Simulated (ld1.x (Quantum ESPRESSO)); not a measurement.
# Chlorine: generating and testing a PAW potential

Do these settings give a usable potential? It is generated, then checked for transferability, scattering, ghosts and hardness.

Method: ld1.x (Quantum ESPRESSO) 7.5, PBEsol, scalar-relativistic.

## 1. Starting point

Typed settings, in words:

```
element                 : chlorine (Cl, Z = 17)
type                    : PAW
frozen core             : [He]
valence charge          : 15
reference configuration : 2s2 2p6 3s2 3p5
partial waves           : 2s (bound): rcut 0.60, rcutus 0.85 bohr; 3s (bound): rcut 0.60, rcutus 0.85 bohr; 2p (bound): rcut 0.60, rcutus 0.65 bohr; 3p (bound): rcut 0.60, rcutus 0.65 bohr; 3d channel at -0.05 Ry: rcut 0.75, rcutus 0.95 bohr
local potential         : all-electron potential smoothed inside 0.80 bohr (lloc = -1)
core correction         : Bessel-smoothed model core inside 0.40 bohr
augmentation charge     : PSQ, inside the norm-conserving radii
```

The nodes and maxima of the atom's own shells, from an earlier all-electron run, set the scale for the radii.

All-electron outer shells of the reference configuration (PBEsol, scalar-relativistic, ld1.x):

| shell | level (eV) | outermost node (bohr) | outermost maximum (bohr) |
| --- | --- | --- | --- |
| 1s | -2746.82 | – | 0.06 |
| 2s | -252.19 | 0.12 | 0.36 |
| 2p | -191.42 | – | 0.30 |
| 3s | -20.62 | 0.56 | 1.27 |
| 3p | -8.56 | 0.53 | 1.43 |

## 2. The generation run

Input file Cl.in:

```
 &input
   title='Cl', zed=17., rel=1, dft='PBESOL', iswitch=3,
   config='[Ne] 3s2 3p5 3d-2',
   nld=3, rlderiv=1.05, eminld=-21.0, emaxld=5.0, deld=0.1
 /
 &inputp
   pseudotype=3, lpaw=.true., tm=.true., lloc=-1, rcloc=0.80,
   nlcc=.true., new_core_ps=.true., rcore=0.40,
   which_augfun='PSQ', rmatch_augfun_nc=.true.,
   file_pseudopw='Cl.UPF', file_wfcaegen='ae.wfc', file_wfcncgen='nc.wfc', file_beta='beta', file_chi='chi', file_wfcusgen='us.wfc'
 /
5
2S  1  0   2.00   0.00  0.60  0.85  0.0
3S  2  0   2.00   0.00  0.60  0.85  0.0
2P  2  1   6.00   0.00  0.60  0.65  0.0
3P  3  1   5.00   0.00  0.60  0.65  0.0
3D  3  2  -2.00  -0.05  0.75  0.95  0.0
 &test
   configts(1)='2s2 2p6 3s2 3p5'
 /
```

The run is started by

```bash
ld1.x < Cl.in > Cl.out
```

The output, Cl.out (without the banner and most projector matrices):

```text
     Program LD1 v.7.5

     !!!!!!!!!!!!!!!!!!! WARNING !!!!!!!!!!!!!!!!!!!!!!!
     Message from routine ld1_readin:
     US requires at least two energies per channel 3D
     !!!!!!!!!!!!!!!!!!!!!!!!!!!!!!!!!!!!!!!!!!!!!!!!!!!
     --------------------------- All-electron run ----------------------------

     Cl
     scalar relativistic calculation

     atomic number is 17.00
     dft =PBESOL   lsd =0 sic =0 latt =0  beta=0.20 tr2=1.0E-14
     Exchange-correlation= PBESOL
                           (   1   4  10   8   0   0   0)
     mesh =1157 r(mesh) = 101.16842 a.u. xmin = -7.00 dx = 0.01250
     1 Ry =  13.60569312 eV, c = 137.03599908

     n l     nl                  e(Ry)          e(Ha)          e(eV)
     1 0     1S 1( 2.00)      -201.8877      -100.9439     -2746.8221
     2 0     2S 1( 2.00)       -18.5357        -9.2678      -252.1910
     2 1     2P 1( 6.00)       -14.0691        -7.0346      -191.4200
     3 0     3S 1( 2.00)        -1.5154        -0.7577       -20.6182
     3 1     3P 1( 5.00)        -0.6293        -0.3146        -8.5614

     final scf error:  6.6E-15 reached in  21 iterations

     Etot =    -921.482478 Ry,    -460.741239 Ha,  -12537.407812 eV

     Ekin =     925.459962 Ry,     462.729981 Ha,   12591.524236 eV
     Encl =   -2198.997510 Ry,   -1099.498755 Ha,  -29918.885304 eV
     Eh   =     406.773187 Ry,     203.386593 Ha,    5534.431147 eV
     Exc  =     -54.718116 Ry,     -27.359058 Ha,    -744.477891 eV

     normalization and overlap integrals

     s(1S/1S) =  1.000000  <r> =   0.0911  <r2> =    0.0112  r(max) =   0.0596
     s(2S/2S) =  1.000000  <r> =   0.4448  <r2> =    0.2351  r(max) =   0.3603
     s(2P/2P) =  1.000000  <r> =   0.4073  <r2> =    0.2067  r(max) =   0.3025
     s(3S/3S) =  1.000000  <r> =   1.5369  <r2> =    2.7512  r(max) =   1.2735
     s(3P/3P) =  1.000000  <r> =   1.8431  <r2> =    4.0978  r(max) =   1.4252

     ------------------------ End of All-electron run ------------------------

     --------------------- Generating PAW atomic setup --------------------

      Generating local potential from pseudized AE potential:
      Matching radius rcloc =   0.8000

      Local pseudo, rcloc= 0.792 Estimated cut-off energy=    38.43 Ry

      Computing core charge for nlcc:

       r > 0.40 : true rho core
      Core charge pseudized with two Bessel functions
      Integrated core pseudo-charge :   0.05
      Wfc-us  2S rcutus= 0.854  Estimated cut-off energy=    74.85 Ry
      Wfc-us  3S rcutus= 0.854  Estimated cut-off energy=   158.20 Ry
      Wfc-us  2P rcutus= 0.648  Estimated cut-off energy=   194.44 Ry
      Wfc-us  3P rcutus= 0.648  Estimated cut-off energy=   365.87 Ry
      Wfc-us  3D rcutus= 0.943  Estimated cut-off energy=   118.72 Ry

     Required augmentation: PSQ   radius:    0.950000

     Q pseudized with Bessel functions
     Expected ecutrho=    1015.5167 due to l1=  1   l2=  2

     Estimated PAW energy = -383.140877 Ryd

     The PAW screened D coefficients
    -2.99976     5.04500     0.00000     0.00000     0.00000
     5.04500     1.96763     0.00000     0.00000     0.00000
     0.00000     0.00000   -13.57860    -3.24991     0.00000
     0.00000     0.00000    -3.24991    -2.03907     0.00000
     0.00000     0.00000     0.00000     0.00000    -0.10255

     The PAW descreened D coefficients (US)
     1.41646    -2.68790     0.00000     0.00000     0.00000
    -2.68790    -9.19380     0.00000     0.00000     0.00000
     0.00000     0.00000    -0.76867    -2.43906     0.00000
     0.00000     0.00000    -2.43906    -2.87989     0.00000
     0.00000     0.00000     0.00000     0.00000     0.09926

     ------------------- End of pseudopotential generation -------------------

     [... the all-electron block is printed once more ...]


     Computing logarithmic derivative in   1.04923
     Computing logarithmic derivative in   1.04923
     Computing the partial wave expansion
     R is outside the sphere for l=    0 j= 0.00
     R is outside the sphere for l=    0 j= 0.00
     R is outside the sphere for l=    1 j= 0.00
     R is outside the sphere for l=    1 j= 0.00
     R is outside the sphere for l=    2 j= 0.00

     ---------------------- Testing the pseudopotential ----------------------

     Cl
     scalar relativistic calculation

     atomic number is 17.00   valence charge is 15.00
     dft = SLA  PW   PSX  PSC   lsd =0 sic =0 latt =0  beta=0.20 tr2=1.0E-14
     mesh =1157 r(mesh) = 101.16842 xmin = -7.00 dx = 0.01250

     n l     nl             e AE (Ry)        e PS (Ry)    De AE-PS (Ry)
     1 0     2S   1( 2.00)      -18.53570      -18.53484       -0.00086
     2 1     2P   1( 6.00)      -14.06911      -14.06815       -0.00096
     2 0     3S   1( 2.00)       -1.51541       -1.51538       -0.00003
     3 1     3P   1( 5.00)       -0.62925       -0.62919       -0.00007

     eps = 1.5E-15  iter =  9

     Etot =    -921.482478 Ry,    -460.741239 Ha,  -12537.407812 eV
     Etotps =  -383.140451 Ry,    -191.570225 Ha,   -5212.891397 eV

     Ekin =     372.419110 Ry,     186.209555 Ha,    5067.020121 eV
     Encl =    -946.173674 Ry,    -473.086837 Ha,  -12873.348646 eV
     Ehrt =     245.333619 Ry,     122.666810 Ha,    3337.933934 eV
     Ecxc =     -54.719506 Ry,     -27.359753 Ha,    -744.496806 eV
     (Ecc =      -0.068138 Ry,      -0.034069 Ha,      -0.927061 eV)

     ---------------------- End of pseudopotential test ----------------------
```

Wall time 1.1 s (1 thread of Neoverse-V2, shared host). This counts the later configuration tests of the new file too.

Partial waves on a coarse radial grid (AE all-electron, PS pseudo):

```csv
r (bohr),2s AE,2s PS,3p AE,3p PS
0.047,-0.7385,0.2639,-0.0662,-0.0343
0.095,-0.3732,0.5219,-0.1822,-0.1295
0.142,0.2373,0.7528,-0.2790,-0.2539
0.190,0.7988,0.9570,-0.3400,-0.3759
0.237,1.1959,1.1189,-0.3609,-0.4577
0.285,1.4406,1.2406,-0.3477,-0.4822
0.332,1.5493,1.3151,-0.3084,-0.4456
0.380,1.5612,1.3461,-0.2485,-0.3596
0.427,1.5063,1.3354,-0.1771,-0.2492
0.475,1.4074,1.2882,-0.0963,-0.1316
0.522,1.2873,1.2130,-0.0135,-0.0254
0.570,1.1545,1.1148,0.0715,0.0696
0.617,1.0235,1.0059,0.1528,0.1528
0.665,0.8950,0.8894,0.2323,0.2323
0.712,0.7779,0.7770,0.3056,0.3056
0.760,0.6689,0.6692,0.3749,0.3749
0.807,0.5736,0.5737,0.4371,0.4371
0.855,0.4878,0.4878,0.4947,0.4947
0.902,0.4145,0.4145,0.5452,0.5452
0.950,0.3496,0.3496,0.5909,0.5909
0.997,0.2950,0.2950,0.6299,0.6299
1.045,0.2473,0.2473,0.6641,0.6641
1.092,0.2075,0.2075,0.6924,0.6924
1.140,0.1731,0.1731,0.7164,0.7164
1.187,0.1446,0.1446,0.7353,0.7353
1.235,0.1202,0.1202,0.7504,0.7504
```

[end of part 1 of 2]
